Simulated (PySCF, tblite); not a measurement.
# C4H10GeOSi: geometry, infrared bands and NMR shifts

What infrared bands and NMR shifts should C4H10GeOSi (`C=[C]([GeH2][SiH3])C(C)=O`) show?

The runs use tblite 0.8.0 and PySCF 2.14.0, with density-fitted response routines of our own; the level of theory stands in each step. All values are computed, except where a source is named. Atoms count from 0, in the outputs and in this text.

## 1. The molecule as given

17 atoms, charge 0, multiplicity 1; geometry from: force field or distance geometry start.

Bonds of the start (Å): C0–C1 1.32, C1–Ge2 1.94, Ge2–Si3 2.29, C1–C4 1.47, C4–C5 1.49, C4–O6 1.26, C0–H7 1.08, C0–H8 1.10, Ge2–H9 1.57, Ge2–H10 1.57, Si3–H11 1.46, Si3–H12 1.50, Si3–H13 1.48, C5–H14 1.12, C5–H15 1.12, C5–H16 1.12.

## 2. Optimising the geometry with GFN2-xTB

What the job is given:

```
{"job": {"kind": "relax", "xc": "GFN2-xTB", "basis": "xTB"}, "charge": 0, "multiplicity": 1}
C     -0.495500     0.666300    -1.389600
C     -0.402700     0.305200    -0.126600
Ge     1.227600     0.566300     0.895600
Si     3.087800    -0.241300    -0.167600
C     -1.514400    -0.333800     0.588600
C     -2.826700    -0.607700    -0.060600
O     -1.348600    -0.657500     1.790500
H      0.308400     1.145000    -1.932100
H     -1.451700     0.479200    -1.894700
H      1.126000    -0.102000     2.311900
H      1.290800     2.117200     1.123100
H      4.145500     0.747100     0.046900
H      3.460000    -1.503300     0.542500
H      2.846500    -0.514800    -1.597900
H     -3.434200    -1.335500     0.535500
H     -3.438400     0.318400    -0.188500
H     -2.587300    -1.036800    -1.070200
```

Command:

```bash
$ OMP_NUM_THREADS=1 python probes_run.py task.json out
```

One launch serves the whole session: the jobs run in the order shown.

Output:

```text
step      E/eV     max force
  0    -580.27449    3.214
  1    -580.39320    3.271
  2    -580.49011    0.534
  3    -580.51704    0.413
  4    -580.54022    0.470
  5    -580.55558    0.478
  6    -580.57318    0.288
  7    -580.58121    0.198
  8    -580.58732    0.212
  9    -580.59376    0.248
 10    -580.59894    0.218
 11    -580.60201    0.131
 12    -580.60372    0.120
 13    -580.60521    0.114
 14    -580.60676    0.122
 15    -580.60818    0.115
 16    -580.60938    0.067
 17    -580.61034    0.080
 18    -580.61107    0.064
 19    -580.61166    0.066
 20    -580.61227    0.060
 21    -580.61301    0.079
 22    -580.61387    0.084
 23    -580.61467    0.058
 24    -580.61531    0.060
 25    -580.61587    0.059
 26    -580.61643    0.069
 27    -580.61700    0.058
 28    -580.61763    0.063
 29    -580.61839    0.076
 30    -580.61931    0.075
 31    -580.62036    0.090
 32    -580.62140    0.090
 33    -580.62236    0.071
 34    -580.62324    0.090
 35    -580.62398    0.079
 36    -580.62451    0.058
 37    -580.62494    0.054
 38    -580.62548    0.072
 39    -580.62639    0.119
 40    -580.62780    0.156
 41    -580.62942    0.144
 42    -580.63070    0.082
 43    -580.63142    0.063
 44    -580.63190    0.060
 45    -580.63255    0.084
 46    -580.63341    0.098
 47    -580.63456    0.156
 48    -580.63607    0.121
 49    -580.63799    0.111
 50    -580.63971    0.121
 51    -580.64231    0.205
 52    -580.64445    0.197
 53    -580.64513    0.359
 54    -580.64780    0.125
 55    -580.64925    0.137
 56    -580.65102    0.209
 57    -580.65255    0.216
 58    -580.65461    0.180
 59    -580.65714    0.145
 60    -580.66011    0.100
 61    -580.66082    0.408
 62    -580.66414    0.223
 63    -580.66573    0.134
 64    -580.67062    0.215
 65    -580.67218    0.126
 66    -580.67471    0.141
 67    -580.67710    0.142
 68    -580.68007    0.114
 69    -580.68354    0.192
 70    -580.68426    0.426
 71    -580.68834    0.107
 72    -580.68957    0.088
 73    -580.69170    0.117
 74    -580.69274    0.143
 75    -580.69536    0.210
 76    -580.69746    0.205
 77    -580.70016    0.106
 78    -580.70228    0.104
 79    -580.70424    0.114
 80    -580.70613    0.100
 81    -580.70825    0.147
 82    -580.70767    0.413
 83    -580.71106    0.097
 84    -580.71178    0.081
 85    -580.71278    0.090
 86    -580.71338    0.111
 87    -580.71565    0.152
 88    -580.71756    0.134
 89    -580.71925    0.090
 90    -580.72035    0.076
 91    -580.72160    0.088
 92    -580.72354    0.132
 93    -580.72662    0.154
 94    -580.73055    0.175
 95    -580.73434    0.149
 96    -580.73658    0.356
 97    -580.74005    0.129
 98    -580.74309    0.166
 99    -580.74768    0.147
100    -580.75224    0.188
101    -580.75516    0.181
102    -580.75829    0.138
103    -580.76026    0.142
104    -580.76229    0.136
105    -580.76464    0.129
106    -580.76727    0.160
107    -580.76987    0.132
108    -580.77167    0.115
109    -580.77315    0.102
110    -580.77462    0.089
111    -580.77685    0.074
112    -580.77868    0.092
113    -580.78051    0.096
114    -580.78209    0.090
115    -580.78335    0.081
116    -580.78426    0.142
117    -580.78534    0.170
118    -580.78700    0.087
119    -580.78864    0.050
120    -580.78918    0.063
121    -580.78942    0.041
122    -580.78968    0.035
123    -580.79018    0.045
124    -580.79061    0.048
125    -580.79126    0.055
126    -580.79220    0.065
127    -580.79332    0.070
128    -580.79464    0.080
129    -580.79611    0.072
130    -580.79753    0.111
131    -580.79886    0.126
132    -580.80008    0.099
133    -580.80127    0.102
134    -580.80224    0.061
135    -580.80298    0.044
136    -580.80336    0.044
137    -580.80381    0.049
138    -580.80417    0.058
139    -580.80457    0.075
140    -580.80499    0.078
141    -580.80547    0.065
142    -580.80602    0.050
143    -580.80660    0.045
144    -580.80707    0.039
145    -580.80739    0.032
146    -580.80763    0.035
147    -580.80787    0.042
148    -580.80815    0.050
149    -580.80839    0.042
150    -580.80852    0.024
151    -580.80858    0.017
152    -580.80863    0.020
153    -580.80869    0.023
154    -580.80875    0.026
155    -580.80881    0.018
156    -580.80885    0.012
157    -580.80890    0.017
158    -580.80895    0.018
159    -580.80900    0.018
160    -580.80904    0.017
161    -580.80907    0.012
162    -580.80910    0.011
163    -580.80912    0.017
164    -580.80916    0.021
165    -580.80920    0.024
166    -580.80927    0.027
167    -580.80938    0.031
168    -580.80955    0.035
169    -580.80975    0.038
170    -580.80991    0.032
171    -580.81000    0.021
172    -580.81007    0.021
173    -580.81016    0.022
174    -580.81028    0.029
175    -580.81044    0.035
176    -580.81067    0.036
177    -580.81093    0.032
178    -580.81115    0.038
179    -580.81128    0.036
180    -580.81141    0.037
181    -580.81150    0.023
182    -580.81163    0.018
183    -580.81170    0.020
184    -580.81181    0.023
185    -580.81192    0.022
186    -580.81204    0.022
187    -580.81214    0.020
188    -580.81219    0.015
189    -580.81222    0.010
```

Relaxation path: (not every step is listed)

```tsv
step	energy from step 0 (eV)	largest force (eV/Å)
0	0.0000	3.2145
1	-0.1187	3.2712
2	-0.2156	0.5343
3	-0.2425	0.4133
4	-0.2657	0.4702
5	-0.2811	0.4781
6	-0.2987	0.2878
7	-0.3067	0.1979
8	-0.3128	0.2123
25	-0.3414	0.0593
42	-0.3562	0.0821
59	-0.3827	0.1451
76	-0.4230	0.2052
93	-0.4521	0.1537
110	-0.5001	0.0885
127	-0.5188	0.0700
144	-0.5326	0.0387
161	-0.5346	0.0122
178	-0.5367	0.0381
184	-0.5373	0.0230
185	-0.5374	0.0222
186	-0.5376	0.0225
187	-0.5376	0.0201
188	-0.5377	0.0153
189	-0.5377	0.0102
```

Distances of close pairs at the start and the end, largest changes first:

```tsv
bond	before (Å)	after (Å)	change (Å)
Ge2–H9	1.569	1.510	-0.059
Ge2–Si3	2.290	2.342	+0.052
Ge2–H10	1.569	1.521	-0.047
C4–O6	1.256	1.217	-0.038
Si3–H12	1.495	1.457	-0.038
C1–Ge2	1.942	1.976	+0.034
C5–H16	1.123	1.089	-0.034
C5–H14	1.120	1.087	-0.033
```

The final coordinates are the input of the step that follows.

## 3. Vibrational analysis with GFN2-xTB

What the job is given:

```
{"job": {"kind": "ir", "xc": "GFN2-xTB", "basis": "xTB"}, "charge": 0, "multiplicity": 1}
C     -0.992864     1.347724    -1.284575
C     -0.471176     0.644725    -0.284907
Ge     1.250034     0.972086     0.629630
Si     2.845454    -0.704047     0.269727
C     -1.036369    -0.606757     0.234627
C     -2.476104    -0.945640    -0.034937
O     -0.311620    -1.331779     0.891022
H     -0.504483     2.243136    -1.636862
H     -1.895821     1.063008    -1.805985
H      0.855738     1.200901     2.069308
H      1.626523     2.373680     0.173190
H      4.188988    -0.116530     0.258650
H      2.779617    -1.727579     1.304949
H      2.615608    -1.312656    -1.042744
H     -2.770245    -1.809039     0.556399
H     -3.114402    -0.097483     0.200319
H     -2.595876    -1.181721    -1.091036
```

Output:

```text
mode    cm-1     km/mol
  1      37.9      2.40
  2      40.6      2.48
  3      60.3      0.37
  4      82.2      0.22
  5     127.2      0.62
  6     156.6     13.60
  7     254.0      5.67
  8     273.8      6.76
  9     320.3     10.25
 10     343.8     43.40
 11     371.0      3.28
 12     471.3     16.03
 13     476.1      4.85
 14     507.9      1.06
 15     538.0     13.99
 16     586.4      5.95
 17     646.3     55.90
 18     661.7    646.31
 19     689.8      1.49
 20     775.1    332.81
 21     778.8    141.96
 22     790.1    242.76
 23     834.9      6.28
 24     873.9    128.61
 25     911.9     26.45
 26     979.7     18.87
 27     994.3     21.88
 28    1073.0     21.91
 29    1243.9    156.87
 30    1363.4     36.04
 31    1403.5     18.17
 32    1455.6      7.01
 33    1458.0      9.19
 34    1653.4     53.64
 35    1691.4    197.60
 36    1846.0    408.16
 37    1939.6    490.21
 38    2227.3    309.37
 39    2240.6    273.62
 40    2309.3    244.84
 41    3018.0      6.62
 42    3036.7      5.51
 43    3050.8     11.41
 44    3053.1     39.61
 45    3086.8     24.79
```

Which atoms move in the most intense modes:

```tsv
cm⁻¹	km/mol	atoms
662	646.3	H9 56 %, H10 14 %
775	332.8	H13 34 %, H12 31 %, H11 15 %
790	242.8	H11 46 %, H13 44 %
1846	408.2	H10 83 %, H9 15 %
1940	490.2	H9 84 %, H10 15 %
2227	309.4	H11 97 %
2241	273.6	H13 97 %
2309	244.8	H12 97 %
```

## 4. Shielding tensors: PBE0/pcSseg-1

The job, as its differences from that of step 3:

```diff
@@ -1,2 +1,2 @@
-{"job": {"kind": "ir", "xc": "GFN2-xTB", "basis": "xTB"}, "charge": 0, "multiplicity": 1}
+{"job": {"kind": "nmr", "xc": "PBE0", "basis": "pcSseg-1"}, "charge": 0, "multiplicity": 1}
 C     -0.992864     1.347724    -1.284575
```

Level: GIAO PBE0/pcSseg-1 NMR shielding, non-relativistic, gas phase.

Output:

```text
coarse grid: 64448 points
cycle   1  E = -2599.0624015211  dE =  4.347e-02  |g| = 1.122e+00  |ddm| = 3.874e+00
cycle   2  E = -2598.6540751372  dE =  4.083e-01  |g| = 1.781e+00  |ddm| = 2.616e+00
cycle   3  E = -2599.1788806588  dE = -5.248e-01  |g| = 4.524e-01  |ddm| = 2.291e+00
cycle   4  E = -2599.2162337707  dE = -3.735e-02  |g| = 8.112e-02  |ddm| = 4.198e-01
cycle   5  E = -2599.2171630437  dE = -9.293e-04  |g| = 1.834e-02  |ddm| = 8.713e-02
cycle   6  E = -2599.2172257605  dE = -6.272e-05  |g| = 1.005e-02  |ddm| = 2.831e-02
cycle   7  E = -2599.2172516282  dE = -2.587e-05  |g| = 2.465e-03  |ddm| = 1.040e-02
cycle   8  E = -2599.2172530103  dE = -1.382e-06  |g| = 7.450e-04  |ddm| = 2.734e-03
final grid: 134728 points
cycle   9  E = -2599.2172507911  dE =  2.079e-07  |g| = 1.355e-03  |ddm| = 2.674e-03
cycle  10  E = -2599.2172495878  dE =  1.203e-06  |g| = 2.752e-03  |ddm| = 3.643e-03
cycle  11  E = -2599.2172511907  dE = -1.603e-06  |g| = 2.126e-04  |ddm| = 2.521e-03
cycle  12  E = -2599.2172512006  dE = -9.871e-09  |g| = 3.545e-05  |ddm| = 2.021e-04
cycle  13  E = -2599.2172512009  dE = -2.669e-10  |g| = 9.620e-06  |ddm| = 3.533e-05
converged SCF energy = -2599.2172512009

GIAO shielding tensors (ppm)
atom      isotropic    diamagn.    paramagn.     s11        s22        s33       span
  0 C       44.295     255.077    -210.782    -78.893     51.636    160.142    239.035
  1 C       22.644     269.721    -247.077    -68.030     10.960    125.002    193.032
  2 Ge    1581.706    2757.427   -1175.721   1489.992   1569.628   1685.498    195.506
  3 Si     452.846     879.707    -426.862    438.266    450.162    470.109     31.843
  4 C      -22.607     249.872    -272.479   -102.902    -66.392    101.474    204.376
  5 C      160.593     253.219     -92.626    140.710    150.707    190.361     49.651
  6 O     -341.878     405.225    -747.103   -919.968   -392.065    286.400   1206.368
  7 H       24.950      31.992      -7.042     21.480     23.286     30.085      8.605
  8 H       24.951      32.439      -7.488     21.945     24.455     28.452      6.507
  9 H       27.594      30.331      -2.737     21.641     22.573     38.569     16.928
 10 H       27.964      30.791      -2.828     21.356     23.354     39.180     17.824
 11 H       28.100      28.055       0.044     24.057     25.718     34.523     10.466
 12 H       27.742      28.438      -0.696     23.827     25.664     33.733      9.906
 13 H       28.215      28.941      -0.726     24.557     26.782     33.306      8.749
 14 H       29.475      28.883       0.592     25.761     28.122     34.541      8.780
 15 H       29.310      30.261      -0.951     25.757     29.134     33.040      7.283
 16 H       29.093      30.394      -1.301     25.561     28.550     33.170      7.609
```

Run time: 68 s. Hardware: 1 thread of Arm Neoverse N1, shared host; peak memory 1 GiB.

Shifts follow as δ = σ(reference) − σ, with reference shieldings (ppm) from runs at the same level and on the same kind of geometry: ¹H TMS 31.72, ¹³C TMS 186.9, ²⁹Si TMS 349.2, ¹⁷O H2O 336.1, ⁷³Ge GeMe4 1331. The references are single molecules in the gas phase, so shifts against H2O, NH3, PH3, H3PO4 or CFCl3 are not on the usual liquid scales and can be off by tens of ppm. Atoms listed in one row are averaged.

```tsv
atoms	environment	σ (ppm)	δ (ppm)
C4	ketone carbonyl carbon	-22.6	209.5
C1	α carbon of a C=C–C=O unit	22.6	164.3
C0	β carbon of a C=C–C=O unit	44.3	142.6
C5	methyl carbon α to a carbonyl	160.6	26.3
H7	hydrogen on a β carbon of a C=C–C=O unit	24.95	6.77
H8	hydrogen on a β carbon of a C=C–C=O unit	24.95	6.77
H9, H10	hydrogen on a germanium bonded to C, Si	27.78	3.94
H11, H12, H13	hydrogen on a silicon bonded to Ge	28.02	3.70
H14, H15, H16	hydrogen on a methyl carbon α to a carbonyl	29.29	2.42
Ge2	germanium bonded to C, Si, 2 H	1582	-251
Si3	silicon bonded to Ge, 3 H	452.8	-103.7
O6	ketone oxygen	-341.9	678.0
```

The run also stored atomic charges by several schemes (e):

```tsv
atoms	Mulliken	IAO	Hirshfeld	ESP fit
C0	-0.04	-0.26	-0.07	-0.36
C1	-0.66	-0.25	-0.09	-0.21
Ge2	0.17	0.35	0.22	0.19
Si3	0.40	0.33	0.22	0.25
C4	0.28	0.38	0.16	0.74
C5	-0.23	-0.47	-0.12	-0.63
O6	-0.38	-0.42	-0.21	-0.51
```

Mayer bond orders: C0–C1 1.94, C1–Ge2 0.79, Ge2–Si3 0.90, C1–C4 0.93, C4–C5 1.05, C4–O6 1.90.

## 5. Summary of results

| quantity | value |
| --- | --- |
| strongest single infrared mode (GFN2-xTB) | 662 cm⁻¹, 646 km/mol |
| zero-point energy (GFN2-xTB) | 72.5 kcal/mol |
| ¹³C shifts against TMS (PBE0/pcSseg-1) | 209.5, 164.3, 142.6, 26.3 ppm |
| ¹H shifts against TMS (PBE0/pcSseg-1, means over atoms taken as alike) | 6.77, 6.77, 3.94, 3.70, 2.42 ppm |
| ⁷³Ge shifts against GeMe4 (PBE0/pcSseg-1) | -251 ppm |
| ²⁹Si shifts against TMS (PBE0/pcSseg-1) | -103.7 ppm |
| ¹⁷O shifts against H2O (PBE0/pcSseg-1) | 678.0 ppm |

The optimisation took 189 steps and gained 0.538 eV; among the close pairs (by a distance rule), Ge2–H9 changed most, from 1.569 to 1.510 Å. No mode is imaginary among the 45: a minimum at this level. The strongest single mode, at 662 cm⁻¹, moves mainly H9. GFN2-xTB is a fitted tight-binding method: band positions and strengths are rough. Its intensities can rank the bands wrongly. C4 (ketone carbonyl carbon) lies farthest downfield among carbon, at 209.5 ppm; the double bond to the heteroatom, with no lone-pair donor beside it, deshields it most. At PBE0/pcSseg-1: The widest tensor belongs to O6: span 1206 ppm, with a paramagnetic part of -747 ppm. Spin-orbit coupling is left out, which matters for shieldings and couplings at and beside the heavy atoms.
